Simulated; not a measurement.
This script for a rigid scan of one bond length of BH4NO2, SMILES NB(O)O with the program, Python API holds a mistake.

Contents of `bh4no2.xyz`:
```text
8

N    -0.51840    1.05240   -0.31390
B     0.17760   -0.20800   -0.07730
O     1.60640   -0.19990   -0.00100
O    -0.47870   -1.45010    0.06310
H    -1.58730    0.87550   -0.33710
H    -0.38150    1.73230    0.49350
H     1.97420   -0.34380   -0.91330
H    -0.21840    1.05240   -0.31390
```

Script `scan_bh4no2.py`:
```python
# -*- coding: utf-8 -*-
"""Potential curve of BH4NO2 along one bond."""

import dft as az
import numpy as np

system = az.Crystal.molecule_from_extxyz("bh4no2.xyz")

symbols = [site.symbol for site in system.cartesian_sites]
start = np.array([site.position_ang for site in system.cartesian_sites])
axis = (start[5] - start[0]) / np.linalg.norm(start[5] - start[0])
moving = [5]
lengths, energies = [0.937, 0.979, 1.022, 1.064, 1.107, 1.15, 1.192, 1.256], []
for length in lengths:
    xyz = start.copy()
    xyz[moving] += (length - np.linalg.norm(start[5] - start[0])) * axis
    point = az.Crystal.molecule()
    for symbol, place in zip(symbols, xyz):
        point = point.atom(symbol, place.tolist())
    calc = point.calculation()
    calc = calc.basis(gaussian="6-31G*")
    calc = calc.functional("CAM-B3LYP")
    report = calc.run(threads=1, backend="cpu").report
    energies.append(report["free_energy_ev"])
    print(f"r = {length:6.3f} A  E = {energies[-1]:.5f} eV  <S^2> = {abs(report['mean_field']['state']['spin_squared']):.3f}")

# quartic fit about the minimum
fit = np.polynomial.Polynomial.fit(lengths, np.array(energies) - min(energies), 4).convert()
roots = [r.real for r in fit.deriv().roots() if abs(r.imag) < 1e-9 and fit.deriv(2)(r.real) > 0]
r_e = min(roots, key=lambda r: abs(r - lengths[int(np.argmin(energies))]))
print(f"minimum of the fit at {r_e:.4f} A, force constant {fit.deriv(2)(r_e):.2f} eV/A^2")
```

```console
$ python scan_bh4no2.py
r =  0.937 A  E = -6219.59858 eV  <S^2> = 0.000
r =  0.979 A  E = -6219.73334 eV  <S^2> = 0.000
r =  1.022 A  E = -6219.77077 eV  <S^2> = 0.000
r =  1.064 A  E = -6219.73333 eV  <S^2> = 0.000
r =  1.107 A  E = -6219.63863 eV  <S^2> = 0.000
r =  1.150 A  E = -6219.50224 eV  <S^2> = 0.000
r =  1.192 A  E = -6219.34039 eV  <S^2> = 0.000
r =  1.256 A  E = -6219.05908 eV  <S^2> = 0.000
minimum of the fit at 1.0197 A, force constant 42.17 eV/A^2
```

No error stopped it. What is wrong with the input all the same?

The fault: two atoms almost overlap. The change:

```diff
--- bh4no2.xyz
+++ bh4no2.xyz
@@ -10 +10 @@
-H    -0.21840    1.05240   -0.31390
+H    -0.70030   -1.51570    1.03030
```

The mended script runs so:

Output of `python scan_bh4no2.py`:
```text
r =  0.937 A  E = -6325.13722 eV  <S^2> = 0.000
r =  0.979 A  E = -6325.27251 eV  <S^2> = 0.000
r =  1.022 A  E = -6325.30736 eV  <S^2> = 0.000
r =  1.064 A  E = -6325.26406 eV  <S^2> = 0.000
r =  1.107 A  E = -6325.15981 eV  <S^2> = 0.000
r =  1.150 A  E = -6325.01011 eV  <S^2> = 0.000
r =  1.192 A  E = -6324.83150 eV  <S^2> = 0.000
r =  1.256 A  E = -6324.51710 eV  <S^2> = 0.000
minimum of the fit at 1.0175 A, force constant 44.61 eV/A^2
```

What to keep in mind:
- Total energies depend on the basis set; only differences at equal settings carry meaning.
- The rest of the molecule is held rigid at a force-field or estimated start geometry, and the basis set is modest; single-reference methods fail as a bond breaks.
- The orbitals are restricted, so S² is zero by construction.
- It ran for 14 s on 1 thread of Intel(R) Xeon(R) Platinum 8259CL CPU @ 2.50GHz (Skylake/Cascade Lake) (shared host), peak memory 0.21 GiB.
